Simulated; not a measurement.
# InPt3C (Pm-3m): charge-density difference against the sublattices in Python

Wanted for InPt3C (Pm-3m): a charge-density difference against the sublattices.

Computed with the Python package of the program. Level of theory: DFT PBE, plane waves, PAW.

## 1. The system

It takes space group Pm-3m (No. 221, cubic). Conventional cell: a = 4.259 Å, b = 4.259 Å, c = 4.259 Å, α = 90.00°, β = 90.00°, γ = 90.00°. In (site symmetry m-3m) is surrounded by 12 Pt at 3.01 Å. Pt (site symmetry 4/mmm) is surrounded by 2 C at 2.13 Å. C (site symmetry m-3m) has 6 Pt at 2.13 Å as nearest neighbours.

No structure file is read: the coordinates are typed or built in the script.

## 2. The code

The input, drho_inpt3c.py:

```python
from dataclasses import dataclass
import logging
import sys

import dft as az
import numpy as np

logging.basicConfig(stream=sys.stdout, format="%(levelname)s %(message)s")
logger = logging.getLogger("run")
logger.setLevel(logging.INFO)


@dataclass
class Options:
    smearing: str = "fermi_dirac"
    ecut: int = 460
    kmesh: tuple[int, ...] = (6, 6, 6)


cfg = Options()

VECTORS = np.array([
    [4.258586, 0.0, 0.0],
    [0.0, 4.258586, 0.0],
    [0.0, 0.0, 4.258586],
])
SITES = [
    ("In", (0.0, 0.0, 0.0)),
    ("Pt", (0.5, 0.0, 0.5)),
    ("Pt", (0.5, 0.5, 0.0)),
    ("Pt", (0.0, 0.5, 0.5)),
    ("C", (0.5, 0.5, 0.5)),
]


def on_lattice(cell):
    crystal = az.Crystal(lattice=az.Lattice.of(cell))
    for symbol, position in SITES:
        crystal = crystal.atom(symbol, position)
    return crystal


def main() -> None:
    def solve(crystal):
        return (
            crystal.calculation()
            .functional(az.Functional.PBE)
            .occupations(cfg.smearing)
            .basis(cfg.ecut, grid_basis="typed")
            .kpoints(*cfg.kmesh)
            .density()
            .run(threads=1)
        )


    whole = solve(on_lattice(VECTORS))
    difference = whole.density().channels[0].density_e_per_ang3.copy()
    binding = whole.report["free_energy_ev"]
    for element in ["In", "Pt", "C"]:
        part = az.Crystal(lattice=az.Lattice.of(VECTORS))
        for symbol, position in SITES:
            if symbol == element:
                part = part.atom(symbol, position)
        alone = solve(part)
        difference -= alone.density().channels[0].density_e_per_ang3
        binding -= alone.report["free_energy_ev"]
        logger.info(f"{element} sublattice: {alone.report['n_electrons']:g} electrons, {alone.report['n_iterations']} iterations")

    voxel = abs(np.linalg.det(VECTORS)) / difference.size
    logger.info(f"energy of the crystal less its unpolarised sublattices: {binding / len(SITES):.4f} eV/atom")
    logger.info(f"net charge of the difference {difference.sum() * voxel:.5f} e, charge rearranged {0.5 * np.abs(difference).sum() * voxel:.3f} e")
    logger.info(f"extremes {difference.min():.4f} and {difference.max():.4f} e/A^3")
    for (symbol, position) in SITES:
        index = tuple(int(round(p * n)) % n for p, n in zip(position, difference.shape))
        logger.info(f"  change of the pseudo-density at the grid point nearest {symbol}: {difference[index]:+.4f} e/A^3")


if __name__ == "__main__":
    main()
```

## 3. The input behind the calls

The engine receives this input (first run):

```yaml
crystal:
  lattice:
    - [4.258586, 0.0, 0.0]
    - [0.0, 4.258586, 0.0]
    - [0.0, 0.0, 4.258586]
  atoms:
    - { symbol: In, position: [0.0, 0.0, 0.0] }
    - { symbol: Pt, position: [0.5, 0.0, 0.5] }
    - { symbol: Pt, position: [0.5, 0.5, 0.0] }
    - { symbol: Pt, position: [0.0, 0.5, 0.5] }
    - { symbol: C, position: [0.5, 0.5, 0.5] }
basis:
  ecutwfc: 460.0
  fft_grid_basis: typed
kpoints:
  mp_grid:
    grid: [6, 6, 6]
hamiltonian:
  xc: pbe
scf:
  occupations:
    method: fermi_dirac
output:
  write_density: true
```

## 4. Launch

Started as:

```bash
> python drho_inpt3c.py
```

Standard output:

```text
INFO In sublattice: 13 electrons, 6 iterations
INFO Pt sublattice: 54 electrons, 6 iterations
INFO C sublattice: 4 electrons, 6 iterations
INFO energy of the crystal less its unpolarised sublattices: -2.3400 eV/atom
INFO net charge of the difference 0.00000 e, charge rearranged 1.056 e
INFO extremes -0.7374 and 0.3279 e/A^3
INFO   change of the pseudo-density at the grid point nearest In: +0.2198 e/A^3
INFO   change of the pseudo-density at the grid point nearest Pt: -0.0482 e/A^3
INFO   change of the pseudo-density at the grid point nearest Pt: -0.0482 e/A^3
INFO   change of the pseudo-density at the grid point nearest Pt: -0.0482 e/A^3
INFO   change of the pseudo-density at the grid point nearest C: +0.1873 e/A^3
```

Wall time 7.1 s (1 thread of Arm Neoverse V1, shared host); peak memory 0.43 GiB.

## 5. What changed from run to run

The engine's inputs for the other runs:

Run 2, against run 1:

```diff
@@ -8,4 +7,0 @@
-    - { symbol: Pt, position: [0.5, 0.0, 0.5] }
-    - { symbol: Pt, position: [0.5, 0.5, 0.0] }
-    - { symbol: Pt, position: [0.0, 0.5, 0.5] }
-    - { symbol: C, position: [0.5, 0.5, 0.5] }
```

Run 3, against run 1:

```diff
@@ -7 +6,0 @@
-    - { symbol: In, position: [0.0, 0.0, 0.0] }
@@ -11 +9,0 @@
-    - { symbol: C, position: [0.5, 0.5, 0.5] }
```

Run 4, against run 1:

```diff
@@ -7,4 +6,0 @@
-    - { symbol: In, position: [0.0, 0.0, 0.0] }
-    - { symbol: Pt, position: [0.5, 0.0, 0.5] }
-    - { symbol: Pt, position: [0.5, 0.5, 0.0] }
-    - { symbol: Pt, position: [0.0, 0.5, 0.5] }
```

## 6. Run by run

From the records of these 4 runs:

```
run            system  energy (eV/atom)  volume (Å³/atom)  SCF cycles  CPU time (s)
  1  InPt3C (5 atoms)        -8683.3230             15.45           6           2.8
  2       In (1 atom)        -5596.7330             77.23           6          0.85
  3      Pt (3 atoms)       -12521.9442             25.74           6           2.1
  4        C (1 atom)         -242.3499             77.23           6          0.59
```

Energies are free energies F = E - TS of the smeared occupations. Totals carry meaning only in balanced differences at one level of theory.

## 7. Results

| quantity | value |
| --- | --- |
| crystal less its sublattices | -2.3400 eV/atom |
| runs compared | 4 |

All 4 runs converged. Reading the output:
- For a metal this k-point mesh is coarse: on a finer one energies can move by several to tens of meV an atom and pressures by half a GPa or more, differences at one mesh by less.
- Spin-orbit coupling, which matters for elements this heavy, is left out.
- Grid values close to the nuclei reflect the PAW or pseudopotential construction, not the all-electron fields.
- The structure comes from a database of computed cells and needn't be a stable or known phase.
- Charge moved counts every rearrangement, bonding and polarisation too, and is no transfer between atoms; the bare sublattices are artificial references.
